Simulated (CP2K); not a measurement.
# CH8N2SiTe (SMILES NC(N)([SiH3])[TeH]): GFN2-xTB

What is the vertical ionisation energy of CH8N2SiTe at GFN2-xTB? 

Program for the calculation: CP2K 2026.2.

3 further runs of the same task are left out: 1 that didn't finish, 2 set aside as unsound or not needed.

### 1 The system as given

The species is CH8N2SiTe (13 atoms), meant as a singlet with charge 0. As SMILES, `NC(N)([SiH3])[TeH]`. Geometry: a rough force-field guess. This is one conformer, not always the lowest.

Bond lengths: N1–C2 1.403 Å, C2–N3 1.449 Å, C2–Si4 1.927 Å, C2–Te5 2.149 Å, N1–H6 1.102 Å, N1–H7 1.020 Å, N3–H8 1.021 Å, N3–H9 1.097 Å, Si4–H10 1.449 Å, Si4–H11 1.504 Å, Si4–H12 1.424 Å, Te5–H13 1.676 Å. Some angles: N1–C2–N3 107.4°, N1–C2–Si4 112.0°, N1–C2–Te5 110.3°, N3–C2–Si4 109.8°, N3–C2–Te5 110.9°, Si4–C2–Te5 106.5°, C2–N1–H6 110.4°, C2–N1–H7 112.7°, C2–N3–H8 108.8°, C2–N3–H9 108.3°.

### 2 Energy and forces at GFN2-xTB

File molecule.xyz:

```xyz
13

N     -1.658200     0.362000    -0.079900
C     -0.317100     0.140100     0.266800
N     -0.293300    -0.931900     1.240900
Si     0.752000    -0.343300    -1.261200
Te     0.551900     1.931400     1.075700
H     -1.735200     1.181200    -0.812800
H     -2.090400    -0.450200    -0.521300
H     -0.768500    -0.617900     2.088400
H      0.733400    -1.035500     1.612700
H      0.632100     0.732000    -2.225700
H      0.091900    -1.575000    -1.818300
H      2.094400    -0.598300    -0.858800
H      2.027400     1.170800     1.308300
```

File calc.inp:

```
&GLOBAL
  PROJECT calc
  RUN_TYPE ENERGY_FORCE
  PRINT_LEVEL MEDIUM
&END GLOBAL
&FORCE_EVAL
  METHOD Quickstep
  &DFT
    ! Quickstep
    &QS
      METHOD XTB
      EPS_DEFAULT 1.0E-10
      &XTB
        GFN_TYPE TBLITE
        &TBLITE
          METHOD GFN2
        &END TBLITE
        CHECK_ATOMIC_CHARGES F
      &END XTB
    &END QS
    &POISSON
      PERIODIC NONE
      POISSON_SOLVER ANALYTIC
    &END POISSON
    ! self-consistent field
    &SCF
      SCF_GUESS ATOMIC
      EPS_SCF 1.0E-06
      MAX_SCF 150
      ADDED_MOS 4
      &DIAGONALIZATION
        ALGORITHM STANDARD
      &END DIAGONALIZATION
      &MIXING
        METHOD DIRECT_P_MIXING
        ALPHA 0.4
      &END MIXING
      &SMEAR ON
        METHOD FERMI_DIRAC
        ELECTRONIC_TEMPERATURE [K] 300
      &END SMEAR
    &END SCF
    &PRINT
      &MOMENTS
        PERIODIC F
        REFERENCE COM
        MAX_MOMENT 1
      &END MOMENTS
      &MO ON
        ENERGIES T
        OCCUPATION_NUMBERS T
        NDIGITS 6
        &EACH
          QS_SCF 0
        &END EACH
        ADD_LAST NUMERIC
      &END MO
      &HIRSHFELD OFF
      &END HIRSHFELD
    &END PRINT
  &END DFT
  &SUBSYS
    &CELL
      ABC 20.2 19.5 20.3
      PERIODIC NONE
    &END CELL
    &TOPOLOGY
      COORD_FILE_NAME molecule.xyz
      COORD_FILE_FORMAT XYZ
      &CENTER_COORDINATES
      &END CENTER_COORDINATES
    &END TOPOLOGY
  &END SUBSYS
  &PRINT
    &FORCES ON
    &END FORCES
  &END PRINT
&END FORCE_EVAL
```

Command:

```sh
$ OMP_NUM_THREADS=1 cp2k.psmp calc.inp > calc.out
```

The log of the run:

```text
CP2K| version string:                                       CP2K version 2026.2
[...]
 GLOBAL| Method name                                                        CP2K
[...]
 GLOBAL| Run type                                                   ENERGY_FORCE
[...]
                             - Atoms:                                         13
[...]
                             - Spherical basis functions:                     38
[...]
 Number of electrons:                                                         32
[...]
  *** SCF run converged in    25 steps ***
[...]
  Fermi energy:                                                -0.23982857559014
[...]
 TB_DIPOLE| Moment [Debye]          0.71312947       0.31822102      -0.60366794
 TB_DIPOLE| Derivative [a.u.]       0.00000000       0.00000000       0.00000000
[...]
 ENERGY| Total FORCE_EVAL ( QS ) energy [hartree]            -16.818292790572809
 FORCES| Atomic forces [hartree/bohr]
 FORCES|   Atom     x               y               z               |f|
 FORCES|      1 -3.81724438E-02  4.71400975E-02 -3.41993971E-02   6.96342087E-02
 FORCES|      2  3.15487634E-02 -2.60687258E-02 -7.45181948E-03   4.15984682E-02
 FORCES|      3  4.48533906E-02 -1.58546452E-03  2.37863142E-02   5.07949711E-02
 FORCES|      4 -1.99255385E-02 -1.57819384E-02 -4.39721711E-03   2.57959722E-02
 FORCES|      5  7.59907441E-03  2.22826406E-02  8.05180740E-03   2.48815917E-02
 FORCES|      6  4.04219646E-03 -3.67281396E-02  3.06029664E-02   4.79774650E-02
 FORCES|      7  4.05289770E-03  1.61481549E-03  3.77589750E-03   5.76983629E-03
 FORCES|      8 -8.05815647E-03 -3.70006409E-03 -3.20201001E-03   9.42747199E-03
 FORCES|      9 -4.04349343E-02 -6.12391856E-04 -2.05402789E-02   4.53570501E-02
 FORCES|     10 -9.32375727E-05  4.49714597E-03 -2.88785966E-03   5.34534831E-03
 FORCES|     11  6.19200647E-03  9.51168431E-03  3.90701651E-03   1.20032437E-02
 FORCES|     12  1.35442722E-02 -2.04553355E-03  3.40631876E-03   1.41150460E-02
 FORCES|     13 -5.14829059E-03  1.47587397E-03 -8.51738513E-04   5.42296583E-03
[...]
```

Wall time 0.32 s (1 thread of Arm Neoverse V2, shared host).

### 3 The doublet cation, same level

molecule.xyz is that of step 2.

File gas.inp:

```
&GLOBAL
  PROJECT gas
  RUN_TYPE ENERGY_FORCE
  PRINT_LEVEL MEDIUM
&END

&FORCE_EVAL
  METHOD Quickstep
  &DFT
    CHARGE 1
    MULTIPLICITY 2
    UKS T
    # Quickstep
    &QS
      METHOD XTB
      EPS_DEFAULT 1.0E-10
      &XTB
        GFN_TYPE TBLITE
        &TBLITE
          METHOD GFN2
        &END
        CHECK_ATOMIC_CHARGES F
      &END
    &END
    # no periodic images
    &POISSON
      PERIODIC NONE
      POISSON_SOLVER ANALYTIC
    &END
    # self-consistent field
    &SCF
      SCF_GUESS ATOMIC
      EPS_SCF 1.0E-06
      MAX_SCF 150
      ADDED_MOS 8
      &DIAGONALIZATION
        ALGORITHM STANDARD
      &END
      &MIXING
        METHOD DIRECT_P_MIXING
        ALPHA 0.4
      &END
      &SMEAR ON
        METHOD FERMI_DIRAC
        ELECTRONIC_TEMPERATURE [K] 300
      &END
    &END
    # extra output
    &PRINT
      &MOMENTS
        PERIODIC F
        REFERENCE COM
        MAX_MOMENT 1
      &END
      &MO ON
        ENERGIES T
        OCCUPATION_NUMBERS T
        NDIGITS 6
        &EACH
          QS_SCF 0
        &END
        ADD_LAST NUMERIC
      &END
      &HIRSHFELD OFF
      &END
    &END
  &END
  &SUBSYS
    &CELL
      ABC 20.2 19.5 20.3
      PERIODIC NONE
    &END
    &TOPOLOGY
      COORD_FILE_NAME molecule.xyz
      COORD_FILE_FORMAT XYZ
      &CENTER_COORDINATES
      &END
    &END
  &END
  # extra output
  &PRINT
    &FORCES ON
    &END
  &END
&END
```

Command:

```sh
$ OMP_NUM_THREADS=1 cp2k.psmp -i gas.inp > gas.out 2>&1
```

The log of the run:

```text
CP2K| version string:                                       CP2K version 2026.2
[...]
 GLOBAL| Method name                                                        CP2K
[...]
 GLOBAL| Run type                                                   ENERGY_FORCE
[...]
                             - Atoms:                                         13
[...]
                             - Spherical basis functions:                     38
[...]
 Number of electrons:                                                         16
[...]
  *** SCF run converged in    34 steps ***
[...]
  Fermi energy:                                                -0.54859326625125
[...]
 TB_DIPOLE| Moment [Debye]         -0.09248333      -4.44853762      -3.58109010
 TB_DIPOLE| Derivative [a.u.]       0.00000000       0.00000000       0.00000000
[...]
 ENERGY| Total FORCE_EVAL ( QS ) energy [hartree]            -16.376298644925122
 FORCES| Atomic forces [hartree/bohr]
 FORCES|   Atom     x               y               z               |f|
 FORCES|      1  4.07463248E-03  3.67762684E-02 -5.16431210E-02   6.35303745E-02
 FORCES|      2 -2.33557147E-02 -2.35197972E-02  4.06358683E-02   5.24399090E-02
 FORCES|      3  5.36077668E-02  1.27680901E-02  8.46549939E-03   5.57537575E-02
 FORCES|      4 -2.50225041E-03 -1.94361254E-02 -3.16866566E-02   3.72567904E-02
 FORCES|      5  1.84297209E-02  2.07452171E-02 -1.07910367E-03   2.77701838E-02
 FORCES|      6 -9.19006376E-04 -3.32467202E-02  3.26613267E-02   4.66149251E-02
 FORCES|      7 -3.57185727E-03  1.53603955E-03  1.08695184E-02   1.15440033E-02
 FORCES|      8 -1.07640785E-02 -1.01651862E-02 -5.67000297E-03   1.58538743E-02
 FORCES|      9 -3.96714268E-02 -4.26095609E-03 -1.89268096E-02   4.41610912E-02
 FORCES|     10 -1.93206887E-03  6.12751776E-03 -8.30593343E-04   6.47836779E-03
 FORCES|     11  2.90641631E-03  1.03173202E-02  8.84527118E-03   1.38972362E-02
 FORCES|     12  1.30415219E-02 -1.69104237E-03  7.91707828E-03   1.53499526E-02
 FORCES|     13 -9.34365542E-03  4.04937441E-03  4.41724899E-04   1.01929608E-02
[...]
```

Run time: 0.36 s. Hardware: 1 thread of Arm Neoverse V2, shared host.

### 4 Results

Level: GFN2-xTB.

| quantity | value |
| --- | --- |
| singlet CH8N2SiTe: total energy | -16.81829 Eh |
| singlet CH8N2SiTe: dipole moment (from atomic charges alone) | 0.99 D |
| singlet CH8N2SiTe: HOMO energy | -9.24 eV |
| singlet CH8N2SiTe: LUMO energy | -5.65 eV |
| singlet CH8N2SiTe: HOMO–LUMO gap | 3.59 eV |
| singlet CH8N2SiTe: largest force on an atom | 3.581 eV/Å |
| doublet cation: total energy | -16.37630 Eh |
| doublet cation: HOMO energy (highest over α and β) | -15.03 eV |
| doublet cation: LUMO energy (lowest over α and β) | -14.83 eV |
| doublet cation: largest force on an atom | 3.267 eV/Å |
| vertical ionisation energy (to the doublet cation) | 12.027 eV |

What this shows: The vertical ionisation energy comes to 12.03 eV (1160 kJ/mol). The largest force (singlet CH8N2SiTe) is 3.58 eV/Å: the shape isn't a stationary point for this species at this level. xTB total energies overstate such differences by several eV unless an empirical shift is taken off; none is applied here. The dipole (singlet CH8N2SiTe) comes from point charges on the atoms alone, without atomic dipoles, so it is partial.
